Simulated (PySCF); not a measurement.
# MnH₄O₄: ligand-field states

Aim: compute the ligand-field states of MnH₄O₄.

Computed with PySCF 2.14.0 and routines of our own; the level stands in each step. Atoms count from 0.

## Step 1: The system as given

9 atoms, charge 0, states of the metal's open shell are computed; geometry from: model geometry, bond lengths from ionic radii.

## Step 2: Ligand-field states: state-averaged CASSCF

The job: settings as JSON, then the geometry in Å.

```
{"job": {"kind": "lf", "basis": {"metal": "x2c-TZVPall", "ligand": "x2c-SVPall"}, "nevpt": true}, "charge": 0, "metal": "Mn", "open_shell": "d3"}
Mn     0.000000     0.000000     0.000000
O      1.004589     1.004589     1.004590
H      0.750673     1.882044     1.316359
O     -1.004589    -1.004589     1.004590
H     -0.750673    -1.882044     1.316359
O     -1.004589     1.004589    -1.004590
H     -1.882044     0.750673    -1.316359
O      1.004589    -1.004589    -1.004590
H      1.882044    -0.750673    -1.316359
```

Method: state-averaged CASSCF of the metal d shell, SC-NEVPT2 on the averaged canonical orbitals, state-interaction spin-orbit coupling.

Launch:

```sh
> OMP_NUM_THREADS=1 python lf_run.py task.json out
```

One launch serves the whole session: the jobs run in the order shown.

The log of the run:

```text
basis functions 124, electrons 61, active (3e, 5o)
stage 1: DIIS on the effective Fock matrix, level shift 0.30
cycle   1  E = -1454.7331370552  dE = -1.455e+03  max|g| = 2.137e+00
cycle   2  E = -1457.0923649368  dE = -2.359e+00  max|g| = 1.166e+00
cycle   3  E = -1458.7946392126  dE = -1.702e+00  max|g| = 2.441e-01
cycle   4  E = -1458.8205056069  dE = -2.587e-02  max|g| = 1.500e-01
cycle   5  E = -1458.8375750567  dE = -1.707e-02  max|g| = 2.663e-02
cycle   6  E = -1458.8387385344  dE = -1.163e-03  max|g| = 1.000e-02
cycle   7  E = -1458.8390655712  dE = -3.270e-04  max|g| = 5.083e-03
cycle   8  E = -1458.8391100138  dE = -4.444e-05  max|g| = 2.980e-03
cycle   9  E = -1458.8391132775  dE = -3.264e-06  max|g| = 4.358e-03
cycle  10  E = -1458.8391289242  dE = -1.565e-05  max|g| = 2.169e-03
cycle  11  E = -1458.8391339620  dE = -5.038e-06  max|g| = 9.692e-04
cycle  12  E = -1458.8391347981  dE = -8.361e-07  max|g| = 6.875e-04
cycle  13  E = -1458.8391353978  dE = -5.997e-07  max|g| = 5.159e-04
cycle  14  E = -1458.8391358572  dE = -4.594e-07  max|g| = 2.587e-04
cycle  15  E = -1458.8391359464  dE = -8.916e-08  max|g| = 3.052e-04
cycle  16  E = -1458.8391359912  dE = -4.485e-08  max|g| = 3.402e-04
cycle  17  E = -1458.8391360469  dE = -5.567e-08  max|g| = 2.487e-04
cycle  18  E = -1458.8391360596  dE = -1.270e-08  max|g| = 2.359e-04
cycle  19  E = -1458.8391360139  dE =  4.570e-08  max|g| = 3.474e-04
cycle  20  E = -1458.8391358850  dE =  1.289e-07  max|g| = 5.784e-04
cycle  21  E = -1458.8391353264  dE =  5.586e-07  max|g| = 1.129e-03
cycle  22  E = -1458.8391333713  dE =  1.955e-06  max|g| = 2.120e-03
cycle  23  E = -1458.8391257511  dE =  7.620e-06  max|g| = 4.129e-03
cycle  24  E = -1458.8390954865  dE =  3.026e-05  max|g| = 8.207e-03
cycle  25  E = -1458.8389736272  dE =  1.219e-04  max|g| = 1.650e-02
cycle  26  E = -1458.8384787692  dE =  4.949e-04  max|g| = 3.344e-02
stage 2: quasi-Newton rotations from the point of smallest gradient
cycle  28  E = -1458.8391361137  dE = -5.414e-08  max|g| = 9.418e-05
cycle  29  E = -1458.8391361244  dE = -1.068e-08  max|g| = 4.065e-05
cycle  30  E = -1458.8391361249  dE = -4.898e-10  max|g| = 4.216e-05
cycle  31  E = -1458.8391361266  dE = -1.711e-09  max|g| = 4.374e-06
converged average energy = -1458.8391361266

 mult deg   label        CASSCF/cm-1   NEVPT2/cm-1
   2   1   2A                  0.0           0.0
   4   2   4E              -6294.4         821.5
   4   1   4A              -4539.8        3929.7
   2   1   2B               3161.6        7148.3
   4   1   4B               1823.8       10164.3
   2   2   2E               9062.7       12503.2
   2   2   2E              10487.7       15369.1
   2   1   2A              11288.1       17847.7
   4   2   4E               7295.9       18299.1
   2   2   2E              15677.3       20240.4
   2   1   2B              14516.2       21498.3
   2   1   2A              17273.1       23025.6
   2   1   2A              17062.9       24154.1
   4   2   4E              18217.7       25083.7
   4   1   4A              19927.3       27132.1
   2   1   2A              21808.9       27464.1
   2   1   2B              21749.9       28973.2
   2   1   2B              23341.3       29712.1
   2   2   2E              23453.4       31192.4
   4   1   4B              18616.4       32192.1
   2   1   2B              29162.2       34151.4
   2   2   2E              26199.1       35113.9
   2   2   2E              28904.6       35182.9
   2   1   2A              27187.1       37169.2
   2   1   2B              35704.4       38909.5
   2   2   2E              36775.7       40329.5
   2   1   2A              31769.3       40825.8
   2   2   2E              32270.4       41058.2
   2   1   2B              37580.6       41965.1
   2   1   2B              34467.3       42985.8
   2   1   2A              35477.9       44450.2
   2   2   2E              40480.8       46355.7
   2   1   2A              40735.7       46715.0
   2   1   2B              56576.6       54886.3
   2   1   2A              59757.3       58702.7
   2   1   2B              60998.6       60921.9
   2   2   2E              61142.4       61136.5

spin-orbit levels / cm-1
      0.00  x2  2A 0.93 4E 0.06
    735.24  x2  4E 1.00
    854.07  x2  4E 1.00
    979.71  x2  4E 0.98
   1122.49  x2  4E 0.95 2A 0.05
   4039.50  x2  4A 1.00
   4073.56  x2  4A 0.99
   7268.78  x2  2B 0.99
  10241.61  x2  4B 0.99
  10275.23  x2  4B 0.99
  12511.03  x2  2E 0.99
  12689.51  x2  2E 0.99
  15432.62  x2  2E 1.00
  15538.72  x2  2E 0.99
  17877.89  x2  2A 0.89 4E 0.10
  18305.29  x2  4E 0.99
  18399.69  x2  4E 0.99
  18458.82  x2  4E 0.99
  18536.34  x2  4E 0.90 2A 0.10
  20265.89  x2  2E 0.98
  20361.32  x2  2E 0.99
  21644.37  x2  2B 0.99
  23049.11  x2  2A 0.95 4E 0.04
  24281.56  x2  2A 0.99
  25123.83  x2  4E 0.98
  25220.12  x2  4E 0.96 2A 0.03
  25238.34  x2  4E 0.99
  25289.60  x2  4E 1.00
  27243.04  x2  4A 0.99
  27252.89  x2  4A 0.99
```

Wall time 9.3 s (1 thread of Arm Neoverse V1, shared host); peak memory 0.29 GiB.

Warnings kept with the result: strongly covalent, metal-shell active space is small for this complex.

In short:

```
             quantity     value
spin-orbit constant ζ  310 cm⁻¹
```

Powder susceptibility:

```csv
T (K),χT (cm³ K/mol),μ(eff)
2,0.379,1.74
5,0.380,1.74
10,0.381,1.75
20,0.383,1.75
30,0.386,1.76
50,0.390,1.77
75,0.396,1.78
100,0.402,1.79
150,0.415,1.82
200,0.434,1.86
250,0.466,1.93
300,0.512,2.02
```

## Step 3: Ligand-field states: state-averaged CASSCF (bond length × 0.92)

The job: settings as JSON, then the geometry in Å.

```
{"job": {"kind": "lf", "basis": {"metal": "x2c-TZVPall", "ligand": "x2c-SVPall"}, "nevpt": true, "reuse": true}, "charge": 0, "metal": "Mn", "open_shell": "d3"}
Mn     0.000000     0.000000     0.000000
O      0.924222     0.924222     0.924223
H      0.670306     1.801677     1.235992
O     -0.924222    -0.924222     0.924223
H     -0.670306    -1.801677     1.235992
O     -0.924222     0.924222    -0.924223
H     -1.801677     0.670306    -1.235992
O      0.924222    -0.924222    -0.924223
H      1.801677    -0.670306    -1.235992
```

Method: state-averaged CASSCF of the metal d shell, SC-NEVPT2 on the averaged canonical orbitals, state-interaction spin-orbit coupling.

The log of the run:

```text
basis functions 124, electrons 61, active (3e, 5o)
start from the orbitals of the previous structure
stage 1: DIIS on the effective Fock matrix, level shift 0.30
cycle   1  E = -1453.8800297113  dE = -1.454e+03  max|g| = 8.026e+00
cycle   2  E = -1457.9246672039  dE = -4.045e+00  max|g| = 1.197e+00
cycle   3  E = -1457.8405036603  dE =  8.416e-02  max|g| = 1.056e+00
cycle   4  E = -1458.6341541318  dE = -7.937e-01  max|g| = 2.928e-01
cycle   5  E = -1458.7526280153  dE = -1.185e-01  max|g| = 3.656e-02
cycle   6  E = -1458.7542780779  dE = -1.650e-03  max|g| = 2.636e-02
cycle   7  E = -1458.7545834206  dE = -3.053e-04  max|g| = 1.971e-02
cycle   8  E = -1458.7549620320  dE = -3.786e-04  max|g| = 1.072e-02
cycle   9  E = -1458.7550310972  dE = -6.907e-05  max|g| = 3.346e-03
cycle  10  E = -1458.7550416498  dE = -1.055e-05  max|g| = 2.218e-03
cycle  11  E = -1458.7550440273  dE = -2.377e-06  max|g| = 2.097e-03
cycle  12  E = -1458.7550455874  dE = -1.560e-06  max|g| = 1.601e-03
cycle  13  E = -1458.7550459240  dE = -3.366e-07  max|g| = 1.395e-03
cycle  14  E = -1458.7550456634  dE =  2.605e-07  max|g| = 1.565e-03
cycle  15  E = -1458.7550458240  dE = -1.606e-07  max|g| = 1.440e-03
cycle  16  E = -1458.7550459534  dE = -1.293e-07  max|g| = 1.364e-03
cycle  17  E = -1458.7550465995  dE = -6.462e-07  max|g| = 9.690e-04
cycle  18  E = -1458.7550467142  dE = -1.146e-07  max|g| = 9.442e-04
cycle  19  E = -1458.7550467074  dE =  6.801e-09  max|g| = 9.627e-04
cycle  20  E = -1458.7550467950  dE = -8.767e-08  max|g| = 8.777e-04
cycle  21  E = -1458.7550469871  dE = -1.921e-07  max|g| = 6.041e-04
cycle  22  E = -1458.7550470578  dE = -7.067e-08  max|g| = 4.896e-04
cycle  23  E = -1458.7550470690  dE = -1.124e-08  max|g| = 5.040e-04
cycle  24  E = -1458.7550470598  dE =  9.191e-09  max|g| = 5.426e-04
cycle  25  E = -1458.7550470419  dE =  1.791e-08  max|g| = 5.855e-04
cycle  26  E = -1458.7550470122  dE =  2.971e-08  max|g| = 6.424e-04
cycle  27  E = -1458.7550469491  dE =  6.315e-08  max|g| = 7.395e-04
cycle  28  E = -1458.7550468755  dE =  7.359e-08  max|g| = 8.245e-04
cycle  29  E = -1458.7550467589  dE =  1.165e-07  max|g| = 9.450e-04
cycle  30  E = -1458.7550465645  dE =  1.945e-07  max|g| = 1.102e-03
stage 2: quasi-Newton rotations from the point of smallest gradient
cycle  32  E = -1458.7550471180  dE = -6.021e-08  max|g| = 3.202e-04
cycle  33  E = -1458.7550472186  dE = -1.006e-07  max|g| = 8.818e-05
cycle  34  E = -1458.7550472220  dE = -3.473e-09  max|g| = 1.855e-05
cycle  35  E = -1458.7550472225  dE = -4.204e-10  max|g| = 8.896e-06
converged average energy = -1458.7550472225

 mult deg   label        CASSCF/cm-1   NEVPT2/cm-1
   2   1   2A                  0.0           0.0
   4   2   4E               -539.8        5651.5
   2   1   2B               5029.8        8658.5
   4   1   4A               1706.8        9119.0
   2   2   2E              13018.0       15186.4
   4   1   4B              10836.9       17812.2
   2   2   2E              15478.1       19648.2
   2   1   2A              16816.2       22545.3
   2   2   2E              20880.1       24306.0
   2   1   2B              20919.4       26143.6
   4   2   4E              17385.3       26434.1
   2   1   2A              23205.5       27735.9
   2   1   2A              25275.0       30835.2
   4   2   4E              27519.0       33619.9
   2   1   2A              30379.8       34208.2
   2   1   2B              29416.0       35287.4
   4   1   4A              29454.5       35468.4
   2   1   2B              31800.3       36589.0
   2   1   2B              36446.4       37982.6
   2   2   2E              32231.7       38517.2
   2   2   2E              38141.2       42017.8
   2   2   2E              35762.1       42584.8
   4   1   4B              32863.8       44306.9
   2   1   2A              37316.7       46038.3
   2   2   2E              44079.6       47157.4
   2   1   2B              44223.9       47880.5
   2   1   2A              42114.8       48484.8
   2   1   2B              45726.9       49289.3
   2   2   2E              43268.6       49658.6
   2   1   2B              47372.7       53149.2
   2   1   2A              48618.7       55265.7
   2   2   2E              51996.6       57517.5
   2   1   2A              52138.6       57846.4
   2   1   2B              65310.2       62996.4
   2   1   2A              68677.4       66563.4
   2   1   2B              71452.9       70639.2
   2   2   2E              71760.0       71217.8

spin-orbit levels / cm-1
      0.00  x2  2A 1.00
   5499.22  x2  4E 0.98
   5621.72  x2  4E 1.00
   5716.32  x2  4E 1.00
   5809.14  x2  4E 1.00
   8732.52  x2  2B 0.98
   9151.06  x2  4A 1.00
   9165.63  x2  4A 0.99
  15121.09  x2  2E 0.99
  15285.79  x2  2E 1.00
  17798.44  x2  4B 0.96 2E 0.03
  17837.21  x2  4B 0.99
  19673.81  x2  2E 0.99
  19760.24  x2  2E 0.97 4B 0.03
  22560.46  x2  2A 0.99
  24307.47  x2  2E 0.99
  24335.09  x2  2E 1.00
  25946.36  x2  2B 0.68 4E 0.32
  26455.94  x2  4E 1.00
  26479.73  x2  4E 0.98
  26503.16  x2  4E 0.99
  26662.68  x2  4E 0.68 2B 0.32
  27773.09  x2  2A 0.97
  30879.58  x2  2A 1.00
  33587.05  x2  4E 0.99
  33639.65  x2  4E 0.99
  33671.07  x2  4E 0.99
  33713.46  x2  4E 0.99
  34247.45  x2  2A 1.00
  35346.25  x2  2B 0.98
```

It took 7.3 s on 1 thread of Arm Neoverse V1, shared host; peak memory 0.29 GiB.

Warnings kept with the result: strongly covalent, metal-shell active space is small for this complex.

Key values:

```
             quantity     value
spin-orbit constant ζ  292 cm⁻¹
```

Powder susceptibility:

```
T (K)  χT (cm³ K/mol)  μ(eff)
    2           0.356    1.69
   20           0.357    1.69
  100           0.365    1.71
  300           0.384    1.75
```

## Step 4: Ligand-field states: state-averaged CASSCF (bond length × 0.96)

The job: settings as JSON, then the geometry in Å.

```
{"job": {"kind": "lf", "basis": {"metal": "x2c-TZVPall", "ligand": "x2c-SVPall"}, "nevpt": true, "reuse": true}, "charge": 0, "metal": "Mn", "open_shell": "d3"}
Mn     0.000000     0.000000     0.000000
O      0.964406     0.964406     0.964406
H      0.710489     1.841860     1.276175
O     -0.964406    -0.964406     0.964406
H     -0.710489    -1.841860     1.276175
O     -0.964406     0.964406    -0.964406
H     -1.841860     0.710489    -1.276175
O      0.964406    -0.964406    -0.964406
H      1.841860    -0.710489    -1.276175
```

With the program's defaults for keys left out, this is: state-averaged CASSCF of the metal d shell, SC-NEVPT2 on the averaged canonical orbitals, state-interaction spin-orbit coupling.

The log of the run:

```text
basis functions 124, electrons 61, active (3e, 5o)
start from the orbitals of the previous structure
stage 1: DIIS on the effective Fock matrix, level shift 0.30
cycle   1  E = -1457.2448751545  dE = -1.457e+03  max|g| = 5.035e+00
cycle   2  E = -1458.7605567306  dE = -1.516e+00  max|g| = 3.832e-01
cycle   3  E = -1458.8005480632  dE = -3.999e-02  max|g| = 1.293e-01
cycle   4  E = -1458.7799157616  dE =  2.063e-02  max|g| = 1.804e-01
cycle   5  E = -1458.7965677160  dE = -1.665e-02  max|g| = 1.471e-01
cycle   6  E = -1458.8117302709  dE = -1.516e-02  max|g| = 8.031e-02
cycle   7  E = -1458.8129004704  dE = -1.170e-03  max|g| = 7.110e-02
cycle   8  E = -1458.8148047209  dE = -1.904e-03  max|g| = 5.578e-02
cycle   9  E = -1458.8161632880  dE = -1.359e-03  max|g| = 3.597e-02
cycle  10  E = -1458.8164527084  dE = -2.894e-04  max|g| = 2.927e-02
cycle  11  E = -1458.8163554395  dE =  9.727e-05  max|g| = 2.941e-02
cycle  12  E = -1458.8160161800  dE =  3.393e-04  max|g| = 3.116e-02
cycle  13  E = -1458.8150497206  dE =  9.665e-04  max|g| = 4.809e-02
cycle  14  E = -1458.8127092575  dE =  2.340e-03  max|g| = 7.535e-02
cycle  15  E = -1458.8076302469  dE =  5.079e-03  max|g| = 1.137e-01
stage 2: quasi-Newton rotations from the point of smallest gradient
cycle  18  E = -1458.8169243233  dE = -4.716e-04  max|g| = 1.314e-02
cycle  19  E = -1458.8171219196  dE = -1.976e-04  max|g| = 1.893e-03
cycle  20  E = -1458.8171383482  dE = -1.643e-05  max|g| = 8.227e-04
cycle  21  E = -1458.8171404005  dE = -2.052e-06  max|g| = 2.055e-04
cycle  22  E = -1458.8171405628  dE = -1.622e-07  max|g| = 7.312e-05
cycle  23  E = -1458.8171405861  dE = -2.335e-08  max|g| = 2.613e-05
cycle  24  E = -1458.8171405888  dE = -2.681e-09  max|g| = 8.627e-06
converged average energy = -1458.8171405888

 mult deg   label        CASSCF/cm-1   NEVPT2/cm-1
   2   1   2A                  0.0           0.0
   4   2   4E              -3712.8        2889.5
   4   1   4A              -1750.4        6106.8
   2   1   2B               4018.4        7784.3
   4   1   4B               5818.0       13431.8
   2   2   2E              10854.2       13583.9
   2   2   2E              12733.2       17245.2
   2   1   2A              13779.7       19850.5
   4   2   4E              11777.3       21739.0
   2   2   2E              18036.1       21994.4
   2   1   2B              17430.0       23521.6
   2   1   2A              19946.8       25015.3
   2   1   2A              20754.2       27031.2
   4   2   4E              22327.4       28687.3
   2   1   2A              25625.7       30354.3
   4   1   4A              24178.9       30708.2
   2   1   2B              25165.1       31628.5
   2   1   2B              27145.9       32677.2
   2   2   2E              27385.6       34331.5
   2   1   2B              32660.5       35737.8
   4   1   4B              24895.8       37336.6
   2   2   2E              33080.9       38109.8
   2   2   2E              30520.9       38411.1
   2   1   2A              31711.5       40959.3
   2   1   2B              39301.5       42738.8
   2   2   2E              40019.2       43113.6
   2   1   2A              36502.2       44173.7
   2   2   2E              37226.0       44799.4
   2   2   2E              41327.1       47207.5
   2   1   2B              40176.8       47375.1
   2   2   2E              45481.8       51160.0
   2   1   2A              45683.9       51455.2
   2   1   2B              60438.7       58309.8
   2   1   2A              63741.2       62091.4
   2   1   2B              65578.0       65116.3
   2   2   2E              65792.2       65473.2

spin-orbit levels / cm-1
      0.00  x2  2A 0.99
   2753.04  x2  4E 0.99
   2870.64  x2  4E 1.00
   2978.15  x2  4E 0.99
   3088.58  x2  4E 0.99
   6158.30  x2  4A 1.00
   6181.25  x2  4A 0.99
   7856.59  x2  2B 0.99
  13327.94  x2  4B 0.62 2E 0.37
  13448.28  x2  4B 0.88 2E 0.12
  13661.59  x2  2E 0.63 4B 0.37
  13745.00  x2  2E 0.88 4B 0.12
  17268.39  x2  2E 1.00
  17355.90  x2  2E 0.99
  19874.43  x2  2A 0.98
  21675.67  x2  4E 0.97 2B 0.03
  21775.74  x2  4E 0.98
  21811.35  x2  4E 0.92 2E 0.08
  21854.01  x2  4E 0.98
  22006.02  x2  2E 0.90 4E 0.08
  22054.87  x2  2E 0.98
  23636.39  x2  2B 0.97 4E 0.03
  25030.78  x2  2A 0.98
  27097.28  x2  2A 1.00
  28667.95  x2  4E 0.99
  28735.90  x2  4E 0.99
  28772.88  x2  4E 0.99
  28820.86  x2  4E 1.00
  30410.02  x2  2A 1.00
  30757.15  x2  4A 0.99
```

Run time: 6.1 s. Hardware: 1 thread of Arm Neoverse V1, shared host; peak memory 0.29 GiB.

Warnings kept with the result: strongly covalent, metal-shell active space is small for this complex.

From this job:

```csv
quantity,value
spin-orbit constant ζ,303 cm⁻¹
```

Powder susceptibility:

```csv
T (K),χT (cm³ K/mol),μ(eff)
2,0.355,1.69
20,0.358,1.69
100,0.367,1.71
300,0.391,1.77
```

[end of part 1 of 2]
